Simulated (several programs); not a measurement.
## Many methods on one cell: ZnCdO2 (ordering on zincblende)

ZnCdO2, ordered on the zincblende lattice (R3m) with 4 atoms a cell, relaxed with r2SCAN in the unnamed code, was computed with several methods. Space group R3m (No. 160), trigonal; conventional cell a = 3.363 Å, c = 17.013 Å, 13.89 Å³ an atom. Zn has 4 O at 1.93–2.03 Å; Cd has 4 O at 2.16–2.19 Å; O has 3 Zn at 2.03 Å and 1 Cd at 2.19 Å; O has 1 Zn at 1.93 Å and 3 Cd at 2.16 Å. Values at 0 K without nuclear motion; spin polarisation is off, and the phase may be a hypothetical one.

```cif
data_structure
_symmetry_space_group_name_H-M 'R3m:H'
_symmetry_Int_Tables_number 160
_cell_length_a 3.3631
_cell_length_b 3.3631
_cell_length_c 17.0127
_cell_angle_alpha 90.000
_cell_angle_beta 90.000
_cell_angle_gamma 120.000
_cell_volume 166.64
loop_
_atom_site_label
_atom_site_type_symbol
_atom_site_symmetry_multiplicity
_atom_site_Wyckoff_symbol
_atom_site_fract_x
_atom_site_fract_y
_atom_site_fract_z
_atom_site_occupancy
Zn1 Zn 3 a 0.00000 0.00000 0.00054 1
Cd1 Cd 3 a 0.33333 0.66667 0.16989 1
O1 O 3 a 0.33333 0.66667 0.29871 1
O2 O 3 a 0.00000 0.00000 0.11420 1
```

Gaps and times are for a single point on this cell; volume and bulk modulus come from each method's own relaxation or energy curve at fixed shape, which is too stiff where a cell has free coordinates or axes. Times are rough, from shared hosts (Arm Neoverse V2; Intel Xeon Platinum 8375C CPU @ 2.90GHz). A double dagger marks a value from a curve with shape and coordinates held. PM6 (MOPAC), PM7 (MOPAC), GFN1-xTB (tblite), GFN2-xTB (tblite) treat a cluster of cells at its zone centre, which samples few k points: where these miss a band edge, the gap comes out too large for that reason alone. Gaps from k meshes are read at a limited set of points (mesh, symmetry points, PBE's band edges), so each method's own least gap may be somewhat smaller. xTB and the PM methods were fitted mostly to molecules, and can miss a solid's gap by electronvolts. Minimal bases can be far off for gaps. Times of the plane-wave ladder aren't listed, since it ran on unlike processors and cards. d marks a direct gap, i an indirect one (no mark: not told apart), a dash a value that wasn't computed or didn't pass its checks.

```json
{"method": "light PBE (260 eV and a coarse mesh)", "kind": "light plane-wave", "gap (eV)": "0.07 d", "own volume (Å³/atom)": "–", "bulk modulus (GPa)": "–", "atoms computed": "4", "processor time": "1.7 s"}
{"method": "PBE", "kind": "semilocal", "gap (eV)": "0.04 d", "own volume (Å³/atom)": "14.47", "bulk modulus (GPa)": "109‡", "atoms computed": "4", "processor time": "–"}
{"method": "PM6 (MOPAC)", "kind": "semi-empirical", "gap (eV)": "2.94", "own volume (Å³/atom)": "–", "bulk modulus (GPa)": "–", "atoms computed": "cluster", "processor time": "–"}
{"method": "GFN1-xTB (tblite)", "kind": "tight binding", "gap (eV)": "0", "own volume (Å³/atom)": "–", "bulk modulus (GPa)": "–", "atoms computed": "cluster", "processor time": "–"}
{"method": "PM7 (MOPAC)", "kind": "semi-empirical", "gap (eV)": "2.99", "own volume (Å³/atom)": "14.68‡", "bulk modulus (GPa)": "239‡", "atoms computed": "cluster", "processor time": "–"}
{"method": "r2SCAN", "kind": "semilocal", "gap (eV)": "0.37 d", "own volume (Å³/atom)": "13.89", "bulk modulus (GPa)": "127‡", "atoms computed": "4", "processor time": "–"}
{"method": "GFN2-xTB (tblite)", "kind": "tight binding", "gap (eV)": "0", "own volume (Å³/atom)": "–", "bulk modulus (GPa)": "–", "atoms computed": "cluster", "processor time": "–"}
{"method": "PBE/SZV (CP2K)", "kind": "small basis", "gap (eV)": "0.03 d", "own volume (Å³/atom)": "–", "bulk modulus (GPa)": "–", "atoms computed": "4", "processor time": "–"}
{"method": "PBE+SOC", "kind": "semilocal", "gap (eV)": "0.05 d", "own volume (Å³/atom)": "–", "bulk modulus (GPa)": "–", "atoms computed": "4", "processor time": "–"}
{"method": "PBE/single zeta (GPAW)", "kind": "small basis", "gap (eV)": "0", "own volume (Å³/atom)": "–", "bulk modulus (GPa)": "–", "atoms computed": "4", "processor time": "–"}
{"method": "PBE/DZVP (CP2K)", "kind": "small basis", "gap (eV)": "0.02", "own volume (Å³/atom)": "–", "bulk modulus (GPa)": "–", "atoms computed": "4", "processor time": "–"}
{"method": "HSE06", "kind": "hybrid", "gap (eV)": "1.41 d", "own volume (Å³/atom)": "–", "bulk modulus (GPa)": "–", "atoms computed": "4", "processor time": "–"}
```

Against HSE06 (1.41 eV) and with closed or daggered gaps left aside, the nearest gap at the points sampled is that of r2SCAN (-1.04 eV) and the farthest that of PM7 (MOPAC) (+1.58 eV). HSE06 is only a yardstick of convenience, and nearness to it can be luck.

Volumes against r2SCAN's: PBE +4.2 %.

Only the rows marked +SOC include spin-orbit coupling.
